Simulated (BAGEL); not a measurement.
**B2NH4Cl (SMILES BNBCl): HF/STO-3G (density fitting with qzvpp-jkfit)**

Aim: the vertical ionisation energy of B2NH4Cl at HF/STO-3G (density fitting with qzvpp-jkfit), from 2 runs. 

The results are computed with BAGEL 1.2.2.

1 further run of the same task is left out (set aside as unsound or not needed).

## Step 1: The structure to begin with

The species is B2NH4Cl (8 atoms), meant as a singlet with charge 0. SMILES: `BNBCl`. Geometry: relaxed at GFN2-xTB. This is one conformer, not always the lowest.

Bond lengths: B1–N2 1.414 Å, N2–B3 1.417 Å, B3–Cl4 1.701 Å, B1–H5 1.167 Å, B1–H6 1.170 Å, N2–H7 1.011 Å, B3–H8 1.174 Å. Angles: B1–N2–B3 130.6°, N2–B3–Cl4 121.0°, B1–N2–H7 115.4°, B3–N2–H7 114.0°, N2–B1–H5 119.6°, N2–B1–H6 118.4°, N2–B3–H8 120.2°, Cl4–B3–H8 118.8°, H5–B1–H6 122.0°.

## Step 2: A single-point energy at HF/STO-3G (density fitting with qzvpp-jkfit)

hf.json reads:

```json
{ "bagel" : [

{
  "title" : "molecule",
  "basis" : "sto-3g",
  "df_basis" : "qzvpp-jkfit",
  "angstrom" : true,
  "geometry" : [
    { "atom" : "B", "xyz" : [       0.119760,       1.186110,      -0.529060 ] },
    { "atom" : "N", "xyz" : [      -0.027290,       0.190150,       0.463460 ] },
    { "atom" : "B", "xyz" : [      -0.107510,      -1.219800,       0.350540 ] },
    { "atom" : "Cl", "xyz" : [      -0.030010,      -1.983590,      -1.167180 ] },
    { "atom" : "H", "xyz" : [       0.193210,       0.874390,      -1.651160 ] },
    { "atom" : "H", "xyz" : [       0.164800,       2.305620,      -0.191760 ] },
    { "atom" : "H", "xyz" : [      -0.084540,       0.530670,       1.413790 ] },
    { "atom" : "H", "xyz" : [      -0.228410,      -1.883540,       1.311370 ] }
  ]
},

{ "title" : "hf" },

{ "title" : "print", "file" : "orbitals.molden", "orbitals" : true }

]}
```

Launch:

```
BAGEL_NUM_THREADS=1 BAGEL hf.json > hf.out
```

The program printed:

```text
* using 1 threads per process

  ===============================================================
  ===============================================================

  *** Geometry ***

  { "atom" : "B", "xyz" : [      0.226314,      2.241423,     -0.999779 ] },
  { "atom" : "N", "xyz" : [     -0.051571,      0.359331,      0.875812 ] },
  { "atom" : "B", "xyz" : [     -0.203164,     -2.305088,      0.662425 ] },
  { "atom" : "Cl", "xyz" : [     -0.056711,     -3.748442,     -2.205651 ] },
  { "atom" : "H", "xyz" : [      0.365114,      1.652358,     -3.120240 ] },
  { "atom" : "H", "xyz" : [      0.311427,      4.356990,     -0.362374 ] },
  { "atom" : "H", "xyz" : [     -0.159757,      1.002821,      2.671676 ] },
  { "atom" : "H", "xyz" : [     -0.431632,     -3.559375,      2.478130 ] },

  Number of auxiliary basis functions:      427

  Since a DF basis is specified, we compute 2- and 3-index integrals:
    o Being stored without compression. Storage requirement is 0.003 GB

  Number of basis functions:       28
  Number of electrons      :       38

    * METHOD: MOLECULE                             0.10

  *** RHF ***

  === Nuclear Repulsion ===
   127.5774278340

      * DIIS with orbital gradients will be used.

  === RHF iteration (sto-3g) ===
      0       -559.45240884          0.01305593           0.01
      1       -559.51100539          0.00298647           0.01
      2       -559.51391377          0.00085530           0.01
      3       -559.51416360          0.00016903           0.01
      4       -559.51417120          0.00003575           0.01
      5       -559.51417183          0.00001144           0.01
      6       -559.51417190          0.00000139           0.01
      7       -559.51417190          0.00000028           0.01
      8       -559.51417190          0.00000006           0.01
      9       -559.51417190          0.00000002           0.01
     10       -559.51417190          0.00000001           0.01
    * SCF iteration converged.

    * Permanent dipole moment:
           (    0.046051,    -0.481360,    -0.915844) a.u.

    * METHOD: HF                                   0.14

    * METHOD: PRINT                                0.00

  ===============================================================
```

It took 0.62 s on 1 thread of Intel Xeon 6975P-C (Granite Rapids), shared host; peak memory 0.078 GiB.

## Step 3: The doublet cation

job.json reads:

```json
{ "bagel" : [

{
  "title" : "molecule",
  "basis" : "sto-3g",
  "df_basis" : "qzvpp-jkfit",
  "angstrom" : true,
  "geometry" : [
    { "atom" : "B", "xyz" : [       0.119760,       1.186110,      -0.529060 ] },
    { "atom" : "N", "xyz" : [      -0.027290,       0.190150,       0.463460 ] },
    { "atom" : "B", "xyz" : [      -0.107510,      -1.219800,       0.350540 ] },
    { "atom" : "Cl", "xyz" : [      -0.030010,      -1.983590,      -1.167180 ] },
    { "atom" : "H", "xyz" : [       0.193210,       0.874390,      -1.651160 ] },
    { "atom" : "H", "xyz" : [       0.164800,       2.305620,      -0.191760 ] },
    { "atom" : "H", "xyz" : [      -0.084540,       0.530670,       1.413790 ] },
    { "atom" : "H", "xyz" : [      -0.228410,      -1.883540,       1.311370 ] }
  ]
},

{
  "title" : "uhf",
  "charge" : 1,
  "nopen" : 1
},

{
  "title" : "print",
  "file" : "orbitals.molden",
  "orbitals" : true
}

]}
```

Launch:

```
BAGEL_NUM_THREADS=1 BAGEL job.json > job.out
```

The program printed:

```text
* using 1 threads per process

  ===============================================================
  ===============================================================

  *** Geometry ***

  { "atom" : "B", "xyz" : [      0.226314,      2.241423,     -0.999779 ] },
  { "atom" : "N", "xyz" : [     -0.051571,      0.359331,      0.875812 ] },
  { "atom" : "B", "xyz" : [     -0.203164,     -2.305088,      0.662425 ] },
  { "atom" : "Cl", "xyz" : [     -0.056711,     -3.748442,     -2.205651 ] },
  { "atom" : "H", "xyz" : [      0.365114,      1.652358,     -3.120240 ] },
  { "atom" : "H", "xyz" : [      0.311427,      4.356990,     -0.362374 ] },
  { "atom" : "H", "xyz" : [     -0.159757,      1.002821,      2.671676 ] },
  { "atom" : "H", "xyz" : [     -0.431632,     -3.559375,      2.478130 ] },

  Number of auxiliary basis functions:      427

  Since a DF basis is specified, we compute 2- and 3-index integrals:
    o Being stored without compression. Storage requirement is 0.003 GB

  Number of basis functions:       28
  Number of electrons      :       38

    * METHOD: MOLECULE                             0.13

  *** Open-shell HF ***

  === Nuclear Repulsion ===
   127.5774278340

      * DIIS with orbital gradients will be used.

  === UHF iteration (sto-3g) ===
      0       -559.02916765          0.04072245           0.02
      1       -559.16297487          0.01413581           0.02
      2       -559.17914724          0.00494341           0.02
      3       -559.18134336          0.00099217           0.02
      4       -559.18177461          0.00022718           0.02
      5       -559.18182495          0.00005975           0.02
      6       -559.18183016          0.00001903           0.02
      7       -559.18183112          0.00000910           0.02
      8       -559.18183131          0.00000358           0.02
      9       -559.18183134          0.00000150           0.02
     10       -559.18183137          0.00000063           0.02
     11       -559.18183138          0.00000026           0.02
     12       -559.18183139          0.00000015           0.02
     13       -559.18183139          0.00000007           0.02
     14       -559.18183139          0.00000002           0.02
     15       -559.18183139          0.00000001           0.02
     16       -559.18183139          0.00000001           0.02
    * SCF iteration converged.

    * S^2 (UHF) is 0.7669

    * Permanent dipole moment:
           (    0.030086,    -1.864590,    -1.781131) a.u.

    * METHOD: UHF                                  0.44

    * METHOD: PRINT                                0.00

  ===============================================================
```

Wall time 0.95 s (1 thread of Intel Xeon 6975P-C (Granite Rapids), shared host); peak memory 0.078 GiB.

## Step 4: Summary of results

Level: HF/STO-3G (density fitting with qzvpp-jkfit).

| quantity | value |
| --- | --- |
| singlet B2NH4Cl: total energy | -559.51417 Eh |
| singlet B2NH4Cl: dipole moment | 2.63 D |
| singlet B2NH4Cl: HOMO energy | -10.54 eV |
| singlet B2NH4Cl: LUMO energy | 5.90 eV |
| singlet B2NH4Cl: HOMO–LUMO gap | 16.44 eV |
| doublet cation: total energy | -559.18183 Eh |
| doublet cation: ⟨S²⟩ | 0.767 |
| vertical ionisation energy (to the doublet cation) | 9.043 eV |

In words: Removing an electron at fixed nuclei costs 9.04 eV (873 kJ/mol). −ε(HOMO) before ionisation, 10.54 eV, is 1.50 eV above this ionisation energy. In a minimal basis such a difference can be off by several eV, whatever the method.
